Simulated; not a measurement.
# BrH4PSi: interaction energy of a dimer with the counterpoise correction, by script

How strongly do two molecules of BrH4PSi bind, and how much of that is basis error? The task is the interaction energy of a dimer with the counterpoise correction, for BrH4PSi. SMILES: P[SiH2]Br.

Program: an electronic-structure code through its Python package. Level of theory: r2SCAN+D3(BJ)/def2-SVP. These are calculated values, not measurements.

## (1) The system

Bond lengths: P1–Si2 2.215 Å, Si2–Br3 2.209 Å, P1–H4 1.414 Å, P1–H5 1.414 Å, Si2–H6 1.483 Å, Si2–H7 1.484 Å. Angles: P1–Si2–Br3 109.0°, P1–Si2–H6 109.5°, P1–Si2–H7 108.4°, Br3–Si2–H6 110.1°, Br3–Si2–H7 109.6°, H6–Si2–H7 110.1°, Si2–P1–H4 97.1°, Si2–P1–H5 97.2°, H4–P1–H5 95.2°.

No structure file is read: the coordinates are typed or built in the script.

## (2) Script

dimer.py reads:

```python
# -*- coding: utf-8 -*-
import dft as az

FIRST = [
    ('P', (1.3036, -0.2754, -0.6335)),
    ('Si', (-0.7457, 0.2807, -0.0043)),
    ('Br', (-2.1459, -1.3089, -0.6296)),
    ('H', (1.4805, -1.3472, 0.2714)),
    ('H', (1.9949, 0.6723, 0.1553)),
    ('H', (-1.1235, 1.5701, -0.633)),
    ('H', (-0.764, 0.4084, 1.4737)),
]
SECOND = [
    ('P', (1.5243, -3.1405, 2.824)),
    ('Si', (3.0997, -3.5125, 4.3354)),
    ('Br', (4.9874, -4.0052, 3.2999)),
    ('H', (2.0415, -1.922, 2.3273)),
    ('H', (0.5855, -2.5362, 3.6909)),
    ('H', (2.6893, -4.6373, 5.2113)),
    ('H', (3.2791, -2.2785, 5.1392)),
]

def energy(atoms, ghosts=()):
    molecule = az.Crystal.molecule()
    for symbol, xyz in atoms:
        molecule = molecule.atom(symbol, xyz)
    calc = (
        molecule.calculation()
        .basis(gaussian='def2-SVP')
        .functional('r2scan', dispersion='d3bj')
        .scf(lower_state_search='light')
    )
    deck = calc.input()
    if ghosts:
        deck = deck.set(az.key.basis.gaussian.ghost_atoms, [{'symbol': s, 'position_ang': list(xyz)} for s, xyz in ghosts])
    return az.Session.from_dict(deck).plan().execute().report['free_energy_ev']

both = energy(FIRST + SECOND)
alone = energy(FIRST) + energy(SECOND)
ghosted = energy(FIRST, SECOND) + energy(SECOND, FIRST)
print(f'dimer {both:.6f} eV')
print(f'interaction, uncorrected   {23.060548 * (both - alone):8.3f} kcal/mol')
print(f'interaction, counterpoise  {23.060548 * (both - ghosted):8.3f} kcal/mol')
print(f'basis-set superposition    {23.060548 * (alone - ghosted):8.3f} kcal/mol')
```

## (3) The calls as engine input

The package turns the script's settings into the engine's input (first run):

```yaml
crystal:
  periodic: [false, false, false]
  atoms:
    - { symbol: P, position_ang: [1.3036, -0.2754, -0.6335] }
    - { symbol: Si, position_ang: [-0.7457, 0.2807, -0.0043] }
    - { symbol: Br, position_ang: [-2.1459, -1.3089, -0.6296] }
    - { symbol: H, position_ang: [1.4805, -1.3472, 0.2714] }
    - { symbol: H, position_ang: [1.9949, 0.6723, 0.1553] }
    - { symbol: H, position_ang: [-1.1235, 1.5701, -0.633] }
    - { symbol: H, position_ang: [-0.764, 0.4084, 1.4737] }
    - { symbol: P, position_ang: [1.5243, -3.1405, 2.824] }
    - { symbol: Si, position_ang: [3.0997, -3.5125, 4.3354] }
    - { symbol: Br, position_ang: [4.9874, -4.0052, 3.2999] }
    - { symbol: H, position_ang: [2.0415, -1.922, 2.3273] }
    - { symbol: H, position_ang: [0.5855, -2.5362, 3.6909] }
    - { symbol: H, position_ang: [2.6893, -4.6373, 5.2113] }
    - { symbol: H, position_ang: [3.2791, -2.2785, 5.1392] }
basis:
  gaussian:
    orbitals: def2-SVP
hamiltonian:
  xc: r2scan
  dispersion: d3bj
scf:
  lower_state_search: light
```

## (4) The run

Run with:

```sh
> python dimer.py
```

Standard output:

```text
DeckWarning: the engine holds no damping parameters fitted to this dispersion correction and functional, so the run takes those fitted to r2scan beside the three-body term, which d3bj leaves out (hamiltonian.dispersion, under Limitations)
dimer -174527.072364 eV
interaction, uncorrected     -0.813 kcal/mol
interaction, counterpoise    -0.460 kcal/mol
basis-set superposition       0.353 kcal/mol
```

(Warnings from the package without file and line.)

Wall time 52 s (1 thread of Arm Neoverse V2, shared host); peak memory 0.36 GiB.

## (5) Inputs of later runs

The engine's inputs for some of the other runs:

Run 2, against run 1:

```diff
@@ -11,7 +10,0 @@
-    - { symbol: P, position_ang: [1.5243, -3.1405, 2.824] }
-    - { symbol: Si, position_ang: [3.0997, -3.5125, 4.3354] }
-    - { symbol: Br, position_ang: [4.9874, -4.0052, 3.2999] }
-    - { symbol: H, position_ang: [2.0415, -1.922, 2.3273] }
-    - { symbol: H, position_ang: [0.5855, -2.5362, 3.6909] }
-    - { symbol: H, position_ang: [2.6893, -4.6373, 5.2113] }
-    - { symbol: H, position_ang: [3.2791, -2.2785, 5.1392] }
```

Run 4, against run 1:

```diff
@@ -11,7 +10,0 @@
-    - { symbol: P, position_ang: [1.5243, -3.1405, 2.824] }
-    - { symbol: Si, position_ang: [3.0997, -3.5125, 4.3354] }
-    - { symbol: Br, position_ang: [4.9874, -4.0052, 3.2999] }
-    - { symbol: H, position_ang: [2.0415, -1.922, 2.3273] }
-    - { symbol: H, position_ang: [0.5855, -2.5362, 3.6909] }
-    - { symbol: H, position_ang: [2.6893, -4.6373, 5.2113] }
-    - { symbol: H, position_ang: [3.2791, -2.2785, 5.1392] }
@@ -20,0 +14,8 @@
+    ghost_atoms:
+      - { symbol: P, position_ang: [1.5243, -3.1405, 2.824] }
+      - { symbol: Si, position_ang: [3.0997, -3.5125, 4.3354] }
+      - { symbol: Br, position_ang: [4.9874, -4.0052, 3.2999] }
+      - { symbol: H, position_ang: [2.0415, -1.922, 2.3273] }
+      - { symbol: H, position_ang: [0.5855, -2.5362, 3.6909] }
+      - { symbol: H, position_ang: [2.6893, -4.6373, 5.2113] }
+      - { symbol: H, position_ang: [3.2791, -2.2785, 5.1392] }
```

Run 5, against run 1:

```diff
@@ -4,7 +3,0 @@
-    - { symbol: P, position_ang: [1.3036, -0.2754, -0.6335] }
-    - { symbol: Si, position_ang: [-0.7457, 0.2807, -0.0043] }
-    - { symbol: Br, position_ang: [-2.1459, -1.3089, -0.6296] }
-    - { symbol: H, position_ang: [1.4805, -1.3472, 0.2714] }
-    - { symbol: H, position_ang: [1.9949, 0.6723, 0.1553] }
-    - { symbol: H, position_ang: [-1.1235, 1.5701, -0.633] }
-    - { symbol: H, position_ang: [-0.764, 0.4084, 1.4737] }
@@ -20,0 +14,8 @@
+    ghost_atoms:
+      - { symbol: P, position_ang: [1.3036, -0.2754, -0.6335] }
+      - { symbol: Si, position_ang: [-0.7457, 0.2807, -0.0043] }
+      - { symbol: Br, position_ang: [-2.1459, -1.3089, -0.6296] }
+      - { symbol: H, position_ang: [1.4805, -1.3472, 0.2714] }
+      - { symbol: H, position_ang: [1.9949, 0.6723, 0.1553] }
+      - { symbol: H, position_ang: [-1.1235, 1.5701, -0.633] }
+      - { symbol: H, position_ang: [-0.764, 0.4084, 1.4737] }
```

## (6) What each run gave

From the records of these 5 runs:

```
run      system  ghost atoms   energy (eV)  SCF cycles  CPU time (s)
  1  Br2H8P2Si2      not set  -174527.0724          16            20
  2     BrH4PSi      not set   -87263.5186          14           4.6
  3     BrH4PSi      not set   -87263.5185          14           4.6
  4     BrH4PSi  a list of 7   -87263.5259          14            11
  5     BrH4PSi  a list of 7   -87263.5265          14            11
```

Totals carry meaning only in balanced differences at one level of theory.

## (7) What came out

```
                        quantity            value
 interaction energy, uncorrected  -0.813 kcal/mol
interaction energy, counterpoise  -0.460 kcal/mol
                   runs compared                5
```

What this shows: The counterpoise correction takes away 43 % of the apparent binding. Uncorrected it is -0.813 kcal/mol, with the counterpoise correction -0.460 kcal/mol; the difference, 0.35 kcal/mol, is the superposition error. What to keep in mind:
- The dimer is a generated trial pose of unrelaxed monomers, not a minimum, so the figure is no binding energy, and the basis set is small.
- A dispersion term here runs with damping parameters fitted for another variant or functional.
